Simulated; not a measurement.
This session for harmonic frequencies at the relaxed geometry of FI (charge +1) with the program, Python API holds a mistake.

Notebook, run cell by cell (the value of a cell's last expression is shown):

```python
import itertools

import dft as az
from ase.data import atomic_numbers, covalent_radii
import numpy as np
```

```python
molecule = (
    az.Crystal.molecule()
    .atom('I', [0.0, 0.0, 0.0])
    .atom('D', [0.0, 0.0, 2.025])
)
```

    Traceback (most recent call last):
      File "<cell 2>", line 4, in <module>
        .atom('D', [0.0, 0.0, 2.025])
         ~~~~^^^^^^^^^^^^^^^^^^^^^^^^
      ...
    dft.errors.InputError: .atom('D', …): `D` is not an element symbol (H … Og, case-exact)

Why does it end like this?

The fault: the element symbol isn't valid. The cap on steps that the faulty run carried goes too. The change:

```diff
--- before
+++ after
@@
     .atom('I', [0.0, 0.0, 0.0])
-    .atom('D', [0.0, 0.0, 2.025])
+    .atom('F', [0.0, 0.0, 2.025])
 )
@@
 # %%
-rep = base.relax(force_tolerance=0.003, max_steps=30).session().plan().execute(on_event=progress).report
+rep = base.relax(force_tolerance=0.003).session().plan().execute(on_event=progress).report
 end = np.array(rep['positions_ang'])
```

The cells in order, each with its output:

(earlier cells as before)

**Cell 2**
```python
molecule = (
    az.Crystal.molecule()
    .atom('I', [0.0, 0.0, 0.0])
    .atom('F', [0.0, 0.0, 2.025])
)
```

**Cell 3**
```python
base = molecule.calculation()
base = base.basis(gaussian='def2-TZVP')
base = base.functional('b3lyp')
base = base.charge(1)
base = base.spin('collinear', total=1)
symbols = [site.symbol for site in molecule.cartesian_sites]
start = np.array([site.position_ang for site in molecule.cartesian_sites], dtype=float)
def progress(event):
    if event['event'] == 'relax_step':
        row = event['data']
        print(f'step {row["step"]:3d}  E = {row["lagrangian_ev"]:.6f} eV  largest force component {row["allowed_force_max_ev_ang"]:.4f} eV/A')
```

**Cell 4**
```python
rep = base.relax(force_tolerance=0.003).session().plan().execute(on_event=progress).report
end = np.array(rep['positions_ang'])
```
Output:
```text
step   1  E = -10809.679554 eV  largest force component 3.3799 eV/A
step   2  E = -10810.026123 eV  largest force component 0.2204 eV/A
step   3  E = -10810.026879 eV  largest force component 0.0363 eV/A
step   4  E = -10810.026894 eV  largest force component 0.0204 eV/A
step   5  E = -10810.026901 eV  largest force component 0.0000 eV/A
```

**Cell 5**
```python
# pairs closer than 1.2 times the sum of covalent radii, before or after
radius = [covalent_radii[atomic_numbers[s]] for s in symbols]
span = lambda where, i, j: np.linalg.norm(where[i] - where[j])
bonded = [(i, j) for i, j in itertools.combinations(range(len(symbols)), 2) if min(span(start, i, j), span(end, i, j)) < 1.2 * (radius[i] + radius[j])]
print('pair        before    after (A)')
for i, j in bonded:
    print(f'{symbols[i]}{i}-{symbols[j]}{j}'.ljust(10), f'{span(start, i, j):8.4f} {span(end, i, j):8.4f}')
```
Output:
```text
pair        before    after (A)
I0-F1        2.0250   1.8492
```

**Cell 6**
```python
# same settings at the minimum
minimum = az.Crystal.molecule()
for symbol, place in zip(symbols, end):
    minimum = minimum.atom(symbol, place.tolist())
vibrating = (
    minimum.calculation()
    .basis(gaussian='def2-TZVP')
    .functional('b3lyp')
    .charge(1)
    .spin('collinear', total=1)
    .phonons(temperatures=(298.15, 498.15, 100))
)
vib = vibrating.run(threads=1, pin='off').report['vibrations']
sums = vib['harmonic_sums']
modes = [m['omega_inv_cm'] for m in sums['modes_at_gamma'] if m['rigid_motion'] == 'no']
print('frequencies (1/cm):', ' '.join(f'{w:.0f}' for w in modes))
print('imaginary modes:', sum(w < 0 for w in modes), ' zero-point energy:', round(sums['zero_point_energy_ev'], 4), 'eV')
```
Output:
```text
frequencies (1/cm): 708
imaginary modes: 0  zero-point energy: 0.0439 eV
```

What to keep in mind:
- Total energies depend on the basis set; only differences at equal settings carry meaning.
- The frequencies are harmonic and unscaled, in a modest basis. 
- def2 sets replace the cores of elements past krypton by effective core potentials.
- The species is open-shell (spin multiplicity 2).
- b3lyp holds the VWN-RPA fit, as in Gaussian; the form of ORCA and Turbomole is b3lyp5.
- The spin state was assumed, and another may lie lower.
- Hardware and time: 62 s on 1 thread of Arm Neoverse N1 (shared host), peak memory 0.22 GiB.
